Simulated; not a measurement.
# Be3Cd2Te: a trial structure relaxed, part 2 of 3

The task: take a trial cell of Be3Cd2Te to zero force and stress.

DFT PBE, scalar-relativistic, plane waves, PAW.

## Step 3: Coarse relaxation

input.yaml reads:

```yaml
crystal:
  lattice:
    - [3.78836891, 0.0, 0.0]
    - [0.0, 3.78836891, 0.0]
    - [0.0, 0.0, 7.09962423]
  atoms:
    - { symbol: Be, position: [0.0, 0.0, 0.0] }
    - { symbol: Be, position: [0.5, 0.5, 0.5] }
    - { symbol: Be, position: [0.5, 0.5, 0.0] }
    - { symbol: Cd, position: [0.5, 0.5, 0.25450209] }
    - { symbol: Cd, position: [0.5, 0.5, 0.74549791] }
    - { symbol: Te, position: [0.0, 0.0, 0.5] }
basis:
  ecutwfc: 420
kpoints:
  mp_grid: { grid: [4, 4, 4] }
hamiltonian:
  xc: pbe
scf:
  occupations: { method: gaussian, width: 0.1 }
  lower_state_search: "off"
output:
  forces: true
  stress: true
  eigenvalues: true
relax:
  adjacent_minimum: "off"
  f_tol: 0.04
  max_steps: 70
  cell: { stress_tol: 0.4 }
```

Run with:

```console
> dft run input.yaml --threads 1 --pin off --max-ram 2560MiB --backend cpu --events-out ev --progress --plain --runs-dir out
```

The log of the run:

```text
Warning: RAYON_NUM_THREADS=1 ignored (pool sized by the plan → 1); use --threads N
Engine: dft, x86_64-unknown-linux-gnu
Pseudopotentials: kind: paw
Pseudopotential: Be, paw, valence charge 2, recommended cutoff 420 eV (normal), Be.paw
Pseudopotential: Cd, paw, valence charge 20, recommended cutoff 420 eV (normal), Cd.paw
Pseudopotential: Te, paw, valence charge 16, recommended cutoff 420 eV (normal), Te.paw
Functional definition: PBE
  parameter kappa = 0.804
  parameter beta = 0.06672455060314922
  exchange = pbe_x(kappa = kappa, mu = beta*pi^2/3)
  correlation = pbe_c(beta = beta)
Crystal: 6 atoms, lattice volume = 101.892 Å³
Basis set: ecut = 420 eV, 2015 PW (Γ), exchange–correlation on 54×54×96 points (8 copies of the dense FFT grid, shifted against one another)
Bands: 38, of which v1, the nominal top of the filled ones, is band 31 counted from 1 (30 counted from 0)
Symmetry: 16 space group operations
Space group: P4/mmm (ITA 123), of the structure as read, at distance tolerance 4.7e-5 Å
k-points: 18 of 64
Non-local potential: Be, projectors of the file, l = 0: 2, l = 1: 2, l = 2: 1
Non-local potential: Cd, projectors of the file, l = 0: 3, l = 1: 2, l = 2: 2, l = 3: 1
Non-local potential: Te, projectors of the file, l = 0: 2, l = 1: 2, l = 2: 2, l = 3: 2
PAW form: soft (Blöchl's): semilocal exchange-correlation on the pseudo side does not see the compensation charge
PAW one-centre angular grid: Be, 110 points (default); XC on 64 Gauss nodes
PAW one-centre angular grid: Cd, 590 points (default); XC on 64 Gauss nodes
PAW one-centre angular grid: Te, 590 points (default); XC on 64 Gauss nodes
Initial density: superposition of atomic densities (neutral atoms: chi_scale 0, normalization atom), corrected by the library's trained network
Initial wavefunctions: pseudopotential atomic-orbital guess
Functional: x = pbe(κ = 0.804, μ = 0.2195149727645171), c = pbe(β = 0.06672455060314922)
SCF iter   1: F=—  HF=-23754.202471 eV  |F-HF|=—  |Δ(HF+E_count)|=         —  Δρ=8.90e-3  dr2=1.67e-1  ethr=1.77e-3  ⟨swp⟩=7.7  Hψ=3105  notcnv=0
preconditioner: auto → Kerker (q_TF=auto, 2.512 Å⁻¹)  [metal: Δε(μ)=0.061 eV  Ē_g=10.732 eV  σ=0.100 eV  W_gap=0.33  n_scr=36 (ndim 8)  ℏωp=22.1 eV  f_vac=0.000  D(μ)=3.61/eV (n_scr^D=36)]
SCF iter   2: F=—  HF=-23754.170482 eV  |F-HF|=—  |Δ(HF+E_count)|=   3.20e-2  Δρ=4.93e-3  dr2=5.88e-2  ethr=2.70e-4  ⟨swp⟩=1.0  Hψ=828  notcnv=0
SCF iter   3: F=—  HF=-23754.153348 eV  |F-HF|=—  |Δ(HF+E_count)|=   1.71e-2  Δρ=8.32e-4  dr2=1.85e-3  ethr=9.49e-5  ⟨swp⟩=2.0  Hψ=866  notcnv=0
SCF iter   4: F=—  HF=-23754.152986 eV  |F-HF|=—  |Δ(HF+E_count)|=   3.63e-4  Δρ=3.52e-4  dr2=2.80e-4  ethr=2.98e-6  ⟨swp⟩=2.0  Hψ=984  notcnv=0
SCF iter   5: F=—  HF=-23754.152949 eV  |F-HF|=—  |Δ(HF+E_count)|=   3.62e-5  Δρ=9.83e-5  dr2=1.39e-5  ethr=4.51e-7  ⟨swp⟩=2.0  Hψ=1042  notcnv=0
SCF iter   6: F=—  HF=-23754.153067 eV  |F-HF|=—  |Δ(HF+E_count)|=   1.18e-4  Δρ=2.87e-5  dr2=7.11e-7  ethr=2.24e-8  ⟨swp⟩=2.0  Hψ=1088  notcnv=0  defer=7
SCF iter   7: F=—  HF=-23754.153067 eV  |F-HF|=—  |Δ(HF+E_count)|=   9.10e-8  Δρ=9.76e-6  dr2=1.02e-7  ethr=1.61e-10  ⟨swp⟩=10.3  Hψ=3411  notcnv=0
SCF iter   8: F=-23754.153067 eV  HF=-23754.153067 eV  |F-HF|=4.30e-9  |Δ(HF+E_count)|=   1.34e-8  Δρ=3.73e-6  dr2=1.19e-8  ethr=1.61e-10  ⟨swp⟩=4.1  Hψ=2195  notcnv=0
SCF 1 converged in 8 iterations: F = -23754.153067 eV  dr2 = 1.19e-8
relax step   1: F+E_penalty+E_count = -23754.15306745 eV  Δ(F+E_penalty+E_count) = +0.000e0 eV  max|allowed force component| = 2.852e0 eV/Å  Δτ_max = 0.0000 Å  P = +34.905 GPa  Ω = 101.892 Å³  (8 SCF iters, dr2 threshold 1.00e-7 eV, accepted)
Crystal: 6 atoms, lattice volume = 106.457 Å³
Basis set: ecut = 420 eV, 2057 PW (Γ), exchange–correlation on 54×54×96 points (8 copies of the dense FFT grid, shifted against one another)
Initial density: handed on by an earlier stage of this run
Initial wavefunctions: those handed on with the density
iter 1 solved again at ethr=8.75e-5 eV; its pass at ethr=3.10e-3 eV (dr2=5.43e-2 eV) is discarded
SCF iter   1: F=—  HF=-23757.181008 eV  |F-HF|=—  |Δ(HF+E_count)|=         —  Δρ=5.51e-3  dr2=5.60e-2  ethr=8.75e-5  ⟨swp⟩=1.3  Hψ=3516  notcnv=0
preconditioner: auto → Kerker (q_TF=auto, 2.493 Å⁻¹)  [metal: Δε(μ)=0.089 eV  Ē_g=10.503 eV  σ=0.100 eV  W_gap=0.42  n_scr=28 (ndim 8)  ℏωp=21.6 eV  f_vac=0.000  D(μ)=3.38/eV (n_scr^D=28)]
SCF iter   2: F=—  HF=-23757.167254 eV  |F-HF|=—  |Δ(HF+E_count)|=   1.38e-2  Δρ=2.74e-3  dr2=1.70e-2  ethr=8.75e-5  ⟨swp⟩=2.7  Hψ=939  notcnv=0
SCF iter   3: F=—  HF=-23757.162460 eV  |F-HF|=—  |Δ(HF+E_count)|=   4.79e-3  Δρ=6.42e-4  dr2=1.44e-3  ethr=2.74e-5  ⟨swp⟩=2.0  Hψ=979  notcnv=0
SCF iter   4: F=—  HF=-23757.162135 eV  |F-HF|=—  |Δ(HF+E_count)|=   3.24e-4  Δρ=2.49e-4  dr2=1.77e-4  ethr=2.33e-6  ⟨swp⟩=2.1  Hψ=990  notcnv=0
SCF iter   5: F=—  HF=-23757.162309 eV  |F-HF|=—  |Δ(HF+E_count)|=   1.73e-4  Δρ=7.36e-5  dr2=9.50e-6  ethr=2.85e-7  ⟨swp⟩=2.0  Hψ=750  notcnv=0
SCF iter   6: F=—  HF=-23757.162308 eV  |F-HF|=—  |Δ(HF+E_count)|=   5.82e-7  Δρ=1.83e-5  dr2=6.63e-7  ethr=1.53e-8  ⟨swp⟩=2.0  Hψ=1008  notcnv=0
SCF iter   7: F=-23757.162308 eV  HF=-23757.162308 eV  |F-HF|=2.32e-8  |Δ(HF+E_count)|=   6.01e-8  Δρ=6.34e-6  dr2=5.26e-8  ethr=9.68e-10  ⟨swp⟩=6.1  Hψ=2662  notcnv=0
SCF 2 converged in 7 iterations: F = -23757.162308 eV  dr2 = 5.26e-8
relax step   2: F+E_penalty+E_count = -23757.16230797 eV  Δ(F+E_penalty+E_count) = -3.009e0 eV  max|allowed force component| = 1.651e0 eV/Å  Δτ_max = 0.0156 Å  P = +24.161 GPa  Ω = 106.457 Å³  energy of the carried Pulay correction = -1.337e-3 eV  (7 SCF iters, dr2 threshold 6.00e-7 eV, accepted)
Crystal: 6 atoms, lattice volume = 110.177 Å³
Basis set: ecut = 420 eV, 2131 PW (Γ), exchange–correlation on 54×54×96 points (8 copies of the dense FFT grid, shifted against one another)
iter 1 solved again at ethr=6.77e-5 eV; its pass at ethr=3.10e-3 eV (dr2=4.19e-2 eV) is discarded
SCF iter   1: F=—  HF=-23759.353948 eV  |F-HF|=—  |Δ(HF+E_count)|=         —  Δρ=5.04e-3  dr2=4.34e-2  ethr=6.77e-5  ⟨swp⟩=1.2  Hψ=3516  notcnv=0
preconditioner: auto → Resta (q_TF=auto, 2.479 Å⁻¹)  ε∞=5.3  [insulator: Δε(μ)=0.117 eV  Ē_g=10.227 eV  σ=0.100 eV  W_gap=0.58  n_scr=30 (ndim 8)  ℏωp=21.2 eV  f_vac=0.000  D(μ)=2.78/eV (n_scr^D=16)  ε∞_Penn≈5.3]
SCF iter   2: F=—  HF=-23759.341894 eV  |F-HF|=—  |Δ(HF+E_count)|=   1.21e-2  Δρ=1.98e-3  dr2=5.51e-3  ethr=6.77e-5  ⟨swp⟩=2.0  Hψ=977  notcnv=0
SCF iter   3: F=—  HF=-23759.340165 eV  |F-HF|=—  |Δ(HF+E_count)|=   1.73e-3  Δρ=4.87e-4  dr2=2.86e-4  ethr=8.89e-6  ⟨swp⟩=2.0  Hψ=988  notcnv=0
SCF iter   4: F=—  HF=-23759.340496 eV  |F-HF|=—  |Δ(HF+E_count)|=   3.31e-4  Δρ=1.28e-4  dr2=1.55e-5  ethr=4.61e-7  ⟨swp⟩=2.0  Hψ=993  notcnv=0
SCF iter   5: F=-23759.340496 eV  HF=-23759.340496 eV  |F-HF|=8.48e-8  |Δ(HF+E_count)|=   5.23e-7  Δρ=2.06e-5  dr2=3.84e-7  ethr=9.68e-10  ⟨swp⟩=5.2  Hψ=3419  notcnv=0
SCF 3 converged in 5 iterations: F = -23759.340496 eV  dr2 = 3.84e-7
relax step   3: F+E_penalty+E_count = -23759.34049628 eV  Δ(F+E_penalty+E_count) = -2.178e0 eV  max|allowed force component| = 8.018e-1 eV/Å  Δτ_max = 0.0170 Å  P = +16.243 GPa  Ω = 110.177 Å³  energy of the carried Pulay correction = -2.384e-3 eV  (5 SCF iters, dr2 threshold 6.00e-7 eV, accepted)
[... from here on, the SCF cycles and remarks between the steps are left out ...]
relax step   4: F+E_penalty+E_count = -23760.85942999 eV  Δ(F+E_penalty+E_count) = -1.519e0 eV  max|allowed force component| = 3.708e-1 eV/Å  Δτ_max = 0.0133 Å  P = +10.467 GPa  Ω = 113.338 Å³  energy of the carried Pulay correction = -3.245e-3 eV  (6 SCF iters, dr2 threshold 6.00e-7 eV, accepted)
relax step   5: F+E_penalty+E_count = -23761.87416674 eV  Δ(F+E_penalty+E_count) = -1.015e0 eV  max|allowed force component| = 1.946e-1 eV/Å  Δτ_max = 0.0109 Å  P = +6.133 GPa  Ω = 115.756 Å³  energy of the carried Pulay correction = -3.887e-3 eV  (6 SCF iters, dr2 threshold 6.00e-7 eV, accepted)
relax step   6: F+E_penalty+E_count = -23762.45612968 eV  Δ(F+E_penalty+E_count) = -5.820e-1 eV  max|allowed force component| = 1.036e-1 eV/Å  Δτ_max = 0.0106 Å  P = +2.801 GPa  Ω = 117.097 Å³  energy of the carried Pulay correction = -4.237e-3 eV  (6 SCF iters, dr2 threshold 6.00e-7 eV, accepted)
relax step   7: F+E_penalty+E_count = -23762.70492692 eV  Δ(F+E_penalty+E_count) = -2.488e-1 eV  max|allowed force component| = 1.188e-1 eV/Å  Δτ_max = 0.0102 Å  P = +0.641 GPa  Ω = 115.230 Å³  energy of the carried Pulay correction = -3.749e-3 eV  (8 SCF iters, dr2 threshold 6.00e-7 eV, accepted)
relax step   8: F+E_penalty+E_count = -23762.72796284 eV  Δ(F+E_penalty+E_count) = -2.304e-2 eV  max|allowed force component| = 1.219e-1 eV/Å  Δτ_max = 0.0068 Å  P = +0.067 GPa  Ω = 113.569 Å³  energy of the carried Pulay correction = -3.307e-3 eV  (7 SCF iters, dr2 threshold 6.00e-7 eV, accepted)
relax step   9: F+E_penalty+E_count = -23762.72886634 eV  Δ(F+E_penalty+E_count) = -9.035e-4 eV  max|allowed force component| = 6.010e-2 eV/Å  Δτ_max = 0.0043 Å  P = -0.138 GPa  Ω = 113.764 Å³  energy of the carried Pulay correction = -3.359e-3 eV  (4 SCF iters, dr2 threshold 6.00e-7 eV, accepted)
relax step  10: F+E_penalty+E_count = -23762.72933506 eV  Δ(F+E_penalty+E_count) = -4.687e-4 eV  max|allowed force component| = 2.882e-3 eV/Å  Δτ_max = 0.0042 Å  P = +0.017 GPa  Ω = 113.426 Å³  energy of the carried Pulay correction = -3.269e-3 eV  (5 SCF iters, dr2 threshold 2.26e-7 eV, accepted)
relax step  11: F+E_penalty+E_count = -23763.04197181 eV  Δ(F+E_penalty+E_count) = -3.126e-1 eV  max|allowed force component| = 2.580e-2 eV/Å  Δτ_max = 0.0000 Å  P = +3.539 GPa  Ω = 113.426 Å³  stress off target by 9.60e0 GPa  SCF on the basis re-selected at this cell (its energy is not comparable with the rows above)  (8 SCF iters)
relax step  12: F+E_penalty+E_count = -23763.18615190 eV  Δ(F+E_penalty+E_count) = -1.442e-1 eV  max|allowed force component| = 1.989e-2 eV/Å  Δτ_max = 0.0036 Å  P = +2.227 GPa  Ω = 114.981 Å³  energy of the carried Pulay correction = -4.307e-4 eV  (7 SCF iters, dr2 threshold 6.00e-7 eV, accepted)
relax step  13: F+E_penalty+E_count = -23763.31301087 eV  Δ(F+E_penalty+E_count) = -1.269e-1 eV  max|allowed force component| = 2.719e-2 eV/Å  Δτ_max = 0.0105 Å  P = +1.194 GPa  Ω = 116.960 Å³  energy of the carried Pulay correction = -9.920e-4 eV  (7 SCF iters, dr2 threshold 6.00e-7 eV, accepted)
relax step  14: F+E_penalty+E_count = -23763.33319649 eV  Δ(F+E_penalty+E_count) = -2.019e-2 eV  max|allowed force component| = 4.047e-3 eV/Å  Δτ_max = 0.0135 Å  P = +1.805 GPa  Ω = 115.952 Å³  energy of the carried Pulay correction = -7.436e-4 eV  (6 SCF iters, dr2 threshold 6.00e-7 eV, accepted)
relax step  15: F+E_penalty+E_count = -23763.35693244 eV  Δ(F+E_penalty+E_count) = -2.374e-2 eV  max|allowed force component| = 1.112e-2 eV/Å  Δτ_max = 0.0016 Å  P = -0.094 GPa  Ω = 120.319 Å³  energy of the carried Pulay correction = -1.955e-3 eV  (6 SCF iters, dr2 threshold 6.00e-7 eV, accepted)
Basis set: ecut = 420 eV, 2335 PW (Γ), exchange–correlation on 48×48×144 points (8 copies of the dense FFT grid, shifted against one another)
iter 1 solved again at ethr=1.35e-6 eV; its pass at ethr=3.10e-3 eV (dr2=8.34e-4 eV) is discarded
SCF iter   1: F=—  HF=-23763.359075 eV  |F-HF|=—  |Δ(HF+E_count)|=         —  Δρ=2.06e-4  dr2=3.07e-6  ethr=1.35e-6  ⟨swp⟩=3.2  Hψ=4484  notcnv=0
eigensolver tolerance schedule: the retry pair's looser diagonalisation over-reported the residual by 270.58 of it (diagonalisation noise at 0.13 of the residual, at the tolerance the schedule requests for it); recorded, not acted on — ethr = c·dr2/N_el stays at c = 1.0e-1
preconditioner: auto → Resta (q_TF=auto, 2.443 Å⁻¹)  ε∞=5.6  [insulator: Δε(μ)=0.126 eV  Ē_g=9.487 eV  σ=0.100 eV  W_gap=0.53  n_scr=26 (ndim 8)  ℏωp=20.3 eV  f_vac=0.000  D(μ)=1.98/eV (n_scr^D=4)  ε∞_Penn≈5.6]
SCF iter   2: F=—  HF=-23763.359332 eV  |F-HF|=—  |Δ(HF+E_count)|=   2.58e-4  Δρ=1.05e-4  dr2=7.89e-7  ethr=4.95e-9  ⟨swp⟩=2.1  Hψ=1165  notcnv=0
SCF iter   3: F=—  HF=-23763.359424 eV  |F-HF|=—  |Δ(HF+E_count)|=   9.18e-5  Δρ=6.75e-6  dr2=2.80e-8  ethr=1.27e-9  ⟨swp⟩=2.0  Hψ=1086  notcnv=0
SCF iter   4: F=-23763.359424 eV  HF=-23763.359424 eV  |F-HF|=2.47e-9  |Δ(HF+E_count)|=   5.97e-8  Δρ=2.08e-6  dr2=3.07e-9  ethr=6.19e-12  ⟨swp⟩=7.2  Hψ=3160  notcnv=0
SCF 16 converged in 4 iterations: F = -23763.359424 eV  dr2 = 3.07e-9
relax step  16: F+E_penalty+E_count = -23763.35942415 eV  Δ(F+E_penalty+E_count) = -2.492e-3 eV  max|allowed force component| = 1.163e-2 eV/Å  Δτ_max = 0.0000 Å  P = -0.075 GPa  Ω = 120.319 Å³  stress off target by 1.07e-1 GPa  SCF on the basis re-selected at this cell (its energy is not comparable with the rows above)  (4 SCF iters)
basis re-selected at this cell: Δ(F+E_penalty+E_count) = -2.492e-3 eV, ΔP = +0.018 GPa vs the last step (what re-selecting the basis moved, of the pressure what is left beyond the Pulay correction that the steps carried, after the strain that the cell walked since its last selection, with what the two solves' SCF thresholds leave and, on support functions, any second-order correction that the steps lacked; it is no measure of the basis error at this ecutwfc). The dense FFT grid was sized anew with the basis: this SCF ran on 24×24×72 points, the steps before it on 24×24×64, so part of this shift can come from that change (see relax.cell in the input reference). This SCF's stress stands 1.07e-1 GPa from its target on what of the cell is left free (relax.cell.stress_tol is 4.00e-1 GPa) and its largest allowed force component is 1.16e-2 eV/Å (relax.f_tol is 4.00e-2 eV/Å): within both
SCF converged after 4 iterations
Free energy (F): -23763.359424 eV
Harris-Foulkes:  -23763.359424 eV  (|F-HF|=2.47e-9)
Internal energy: -23763.349540 eV  (E = F + TS)
E sigma→0 (E₀):  -23763.354482 eV
Entropy (-TS):   -0.009884 eV (-1.647 meV/atom)
Fermi energy:    8.808670 eV
--- Per-component energies (eV) ---
  E_band       = -1239.631412
  E_kinetic    = 1243.537304
  E_local      = -9595.865681  (includes V_loc(G=0)·N_el)
  E_nonlocal   = -232.211799
  E_hartree    = 4705.895443
  E_xc         = -532.657614
  E_vxc        = -604.087776  (∫ρ·V_xc dr)
  E_paw        = -13005.909189  (= ΣΔE_a)
  E_vpaw       = -1462.794630  (= ΣTr[D̂ρ^β])
  E_aug_tail   = -0.000171  (compensation charges beyond the density's cutoff)
  E_ewald      = -6346.137833
  E_smearing   = -0.009884  (= −TS)
  E_closure    = 0.000000  (closes the sum)
  Σ components = -23763.359424   (vs F -23763.359424, Δ=0.00e0)
--- Forces (eV/Å), atoms counted from 1 ---
  atom   1  Be     0.00000000    -0.00000000     0.00000000
  atom   2  Be     0.00000000    -0.00000000     0.00000000
  atom   3  Be     0.00000000     0.00000000     0.00000000
  atom   4  Cd    -0.00000000     0.00000000    -0.01163224
  atom   5  Cd     0.00000000     0.00000000     0.01163224
  atom   6  Te     0.00000000     0.00000000     0.00000000
  max |Σ_I F_I| component: 2.22e-28 eV/Å
--- Stress (GPa, compression-positive) ---
       -0.107376       0.000000      -0.000000
        0.000000      -0.107376      -0.000000
       -0.000000      -0.000000      -0.010920
  P = ⅓ Tr σ = -0.0752 GPa (-0.752 kbar)
--- Band table (eV; the first three rows and the last of 18) ---
  k-point 0: bands = ["-93.7324", "-93.7324", "-54.7938", "-54.7938", "-54.7768", "-54.7768", "-54.7768", "-54.7768", "-28.5868", "-28.5855", "-28.5698", "-28.5586", "-28.5586", "-4.7882", "0.0632", "0.0714", "0.1041", "0.1062", "0.4703", "0.4703", "0.4928", "0.4928", "0.6195", "0.6197", "1.8855", "2.2701", "5.2906", "6.3206", "6.8357", "6.8357", "10.9747", "10.9747", "11.2832", "11.4861", "13.1169", "13.9620", "14.1545", "15.5803"]
  k-point 1: bands = ["-93.7324", "-93.7324", "-54.7939", "-54.7938", "-54.7769", "-54.7769", "-54.7768", "-54.7768", "-28.5868", "-28.5855", "-28.5698", "-28.5586", "-28.5586", "-4.7881", "0.0349", "0.0948", "0.1044", "0.1060", "0.4736", "0.4736", "0.4895", "0.4895", "0.6195", "0.6197", "1.7050", "2.6731", "4.4957", "6.8366", "6.8366", "7.2985", "10.2862", "10.9660", "10.9660", "11.7303", "13.1169", "13.5448", "15.1252", "15.5694"]
  k-point 2: bands = ["-93.7324", "-93.7324", "-54.7939", "-54.7938", "-54.7768", "-54.7768", "-54.7768", "-54.7768", "-28.5868", "-28.5855", "-28.5698", "-28.5586", "-28.5586", "-4.7880", "0.0201", "0.1048", "0.1048", "0.1055", "0.4810", "0.4810", "0.4820", "0.4820", "0.6195", "0.6197", "1.6098", "3.2408", "3.7273", "6.8376", "6.8376", "8.6789", "8.8803", "10.9575", "10.9575", "11.7776", "13.1169", "13.4577", "15.4529", "15.5449"]
  k-point 17: bands = ["-93.7320", "-93.7320", "-54.7932", "-54.7931", "-54.7815", "-54.7815", "-54.7815", "-54.7815", "-28.5877", "-28.5684", "-28.5654", "-28.5654", "-28.5420", "-1.6722", "0.1894", "0.2337", "0.2337", "0.2670", "0.2680", "0.2717", "0.2717", "0.2728", "0.7823", "0.7823", "2.7376", "2.7376", "6.4630", "6.8880", "6.8880", "7.4726", "7.5208", "9.0433", "9.0870", "9.1615", "10.8738", "10.8738", "10.8772", "10.8772"]
--- Relaxed structure (14 steps of the walk, 14 accepted, 2 SCFs on fresh bases) ---
  F+E_penalty+E_count = -23763.35942415 eV   max|allowed force component| = 1.163e-2 eV/Å   (the final SCF, on the basis selected at the relaxed cell)
  cell:  # Å, volume = 120.3187 Å³
    - [3.428038230600837, 1.4059027983891816e-33, 0.0]
    - [1.093479954302697e-33, 3.428038230600837, 0.0]
    - [0.0, 0.0, 10.23862576835982]
  atoms:
    - { symbol: Be, position: [-7.08083893146929e-34, -5.846503881567549e-35, -2.0361681827311858e-20] }
    - { symbol: Be, position: [0.49999999999999994, 0.49999999999999994, 0.5] }
    - { symbol: Be, position: [0.49999999999999994, 0.49999999999999994, -2.0361681827311858e-20] }
    - { symbol: Cd, position: [0.49999999999999994, 0.49999999999999994, 0.23776958602249942] }
    - { symbol: Cd, position: [0.49999999999999994, 0.49999999999999994, 0.7622304139775008] }
    - { symbol: Te, position: [-6.518841032429061e-34, -4.467573524160976e-35, 0.5] }
```

Wall time 2.6 min (1 thread of Intel Xeon at 2.50GHz (Skylake/Cascade Lake), shared host); peak memory 0.44 GiB.

Step by step:

```csv
step,energy from step 1 (eV/cell),largest force component (eV/Å),pressure (GPa),volume (Å³)
1,0.0000,2.8519,34.91,101.89
2,-3.0092,1.6505,24.16,106.46
3,-5.1874,0.8018,16.24,110.18
4,-6.7064,0.3708,10.47,113.34
5,-7.7211,0.1946,6.13,115.76
6,-8.3031,0.1036,2.80,117.10
7,-8.5519,0.1188,0.64,115.23
8,-8.5749,0.1219,0.07,113.57
9,-8.5758,0.0601,-0.14,113.76
10,-8.5763,0.0029,0.02,113.43
11,-8.8889,0.0258,3.54,113.43
12,-9.0331,0.0199,2.23,114.98
13,-9.1599,0.0272,1.19,116.96
14,-9.1801,0.0040,1.80,115.95
15,-9.2039,0.0111,-0.09,120.32
16,-9.2064,0.0116,-0.08,120.32
```

Step 1 is the start. Steps 11, 16 each repeat the geometry before them on a plane-wave basis chosen anew, so the energy can jump there without any move.

|  | before | after | change |
| --- | --- | --- | --- |
| a (Å) | 3.788 | 3.428 | -9.5 % |
| b (Å) | 3.788 | 3.428 | -9.5 % |
| c (Å) | 7.100 | 10.239 | +44.2 % |
| volume (Å³/atom) | 16.98 | 20.05 | +18.1 % |
| shortest distance (Å) | 1.743 | 2.424 | +39.1 % |
| space group (0.01 Å) | P4/mmm | P4/mmm | same |

The run keeps the 16 symmetry operations of the start, so it could not have lowered the symmetry.

## Step 4: Coarse relaxation, continued

The end of the coarse run is made exact in the group found at a tolerance of 0.06 Å and reduced to its primitive cell.

input.yaml reads:

```yaml
crystal:
  lattice:
    - [3.4280382306, 0.0, 0.0]
    - [0.0, 3.4280382306, 0.0]
    - [0.0, 0.0, 10.2386257684]
  atoms:
    - { symbol: Be, position: [0.0, 0.0, 0.0] }
    - { symbol: Be, position: [0.5, 0.5, 0.5] }
    - { symbol: Be, position: [0.5, 0.5, 0.0] }
    - { symbol: Cd, position: [0.5, 0.5, 0.237769586] }
    - { symbol: Cd, position: [0.5, 0.5, 0.762230414] }
    - { symbol: Te, position: [0.0, 0.0, 0.5] }
basis:
  ecutwfc: 420
kpoints:
  mp_grid: { grid: [6, 6, 2] }
hamiltonian:
  xc: pbe
scf:
  occupations: { method: gaussian, width: 0.1 }
  lower_state_search: "off"
output:
  forces: true
  stress: true
  eigenvalues: true
relax:
  adjacent_minimum: "off"
  f_tol: 0.04
  max_steps: 70
  cell: { stress_tol: 0.4 }
```

Run with:

```console
> dft run input.yaml --threads 1 --pin off --max-ram 2560MiB --backend cpu --events-out ev --progress --plain --runs-dir out
```

The log of the run (excerpt; [...] marks lines left out):

```text
[...]
relax step   4: F+E_penalty+E_count = -23763.34453794 eV  Δ(F+E_penalty+E_count) = -2.114e-4 eV  max|allowed force component| = 2.648e-3 eV/Å  Δτ_max = 0.0000 Å  P = -0.136 GPa  Ω = 121.150 Å³  stress off target by 2.56e-1 GPa  SCF on the basis re-selected at this cell (its energy is not [...]
SCF converged after 5 iterations
Free energy (F): -23763.344538 eV
[...]
E sigma→0 (E₀):  -23763.334987 eV
[...]
    - { symbol: Be, position: [0.49999999999999994, 0.49999999999999994, 0.5] }
    - { symbol: Be, position: [0.49999999999999994, 0.49999999999999994, -5.647644241901986e-20] }
    - { symbol: Cd, position: [0.49999999999999994, 0.49999999999999994, 0.24421389235440355] }
    - { symbol: Cd, position: [0.49999999999999994, 0.49999999999999994, 0.7557861076455964] }
    - { symbol: Te, position: [4.970392810537225e-33, -3.8803225574228197e-35, 0.5] }
```

It took 47 s on 1 thread of Intel Xeon at 2.50GHz (Skylake/Cascade Lake), shared host; peak memory 0.45 GiB.

[end of part 2 of 3]
